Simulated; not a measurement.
This script for a comparison of dispersion corrections of C2H10AlNSi, SMILES C[SiH](C)[AlH][NH2] with the DFT code, driven from Python holds a mistake.

`disp_c2h10alnsi.py`
```python
import dft as az

geometry_ang = [
    ("C", (-1.2951, -0.9115, 0.7372)),
    ("Si", (0.3598, -0.1173, 0.7841)),
    ("C", (1.5963, -1.3987, 0.2934)),
    ("Al", (0.5367, 1.6959, -0.7375)),
    ("N", (-1.0772, 2.124, -1.7868)),
    ("H", (-2.0947, -0.084, 1.0047)),
    ("H", (-1.525, -1.2268, -0.2983)),
    ("H", (-1.3594, -1.6992, 1.4296)),
    ("H", (0.6455, 0.3858, 2.1874)),
    ("H", (2.6448, -0.949, 0.3617)),
    ("H", (1.4067, -1.7641, -0.6978)),
    ("H", (1.5984, -2.2415, 1.0359)),
    ("H", (1.7632, 2.5484, -0.9174)),
    ("H", (-1.3699, 1.2818, -2.2799)),
    ("H", (-1.8518, 2.3057, -1.087)),
]
geometry = az.Crystal.molecule()
for symbol, xyz in geometry_ang:
    geometry = geometry.atom(symbol, xyz)

calc = geometry.basis(gaussian="def2-SVP")
for name in ["revpbe", "blyp"]:
    for correction in ("d3bj", "d4"):
        data = calc.functional(name, dispersion=correction).run().report
        print(f"{name:8s} {correction:5s} total {data['free_energy_ev']:.5f} eV, of which dispersion {1000 * data['dispersion']['energy']['ev']:.2f} meV")
```

Running `python disp_c2h10alnsi.py` prints:
```text
Traceback (most recent call last):
  File "disp_c2h10alnsi.py", line 24, in <module>
    calc = geometry.basis(gaussian="def2-SVP")
           ^^^^^^^^^^^^^^
AttributeError: 'Crystal' object has no attribute 'basis'
```

Find the fault and give the corrected script.

The fault: settings are called on the crystal, without .calculation(). The change:

```diff
--- before
+++ after
@@ -23,3 +23,3 @@
 
-calc = geometry.basis(gaussian="def2-SVP")
+calc = geometry.calculation().basis(gaussian="def2-SVP")
 for name in ["revpbe", "blyp"]:
```

After the fix:

```console
$ python disp_c2h10alnsi.py
revpbe   d3bj  total -18191.02355 eV, of which dispersion -780.32 meV
revpbe   d4    total -18191.11926 eV, of which dispersion -876.03 meV
blyp     d3bj  total -18192.65644 eV, of which dispersion -708.98 meV
blyp     d4    total -18192.61777 eV, of which dispersion -670.31 meV
```

Notes:
- Total energies depend on the basis set; only differences at equal settings carry meaning.
- The geometry is a force-field or estimated start, not a minimum of this method, and the basis set is short of its limit. D4 holds the three-body term, and d3bj doesn't.
- Finished in 19 s on 1 thread of Arm Neoverse V1, on a shared host, peak memory 0.23 GiB.
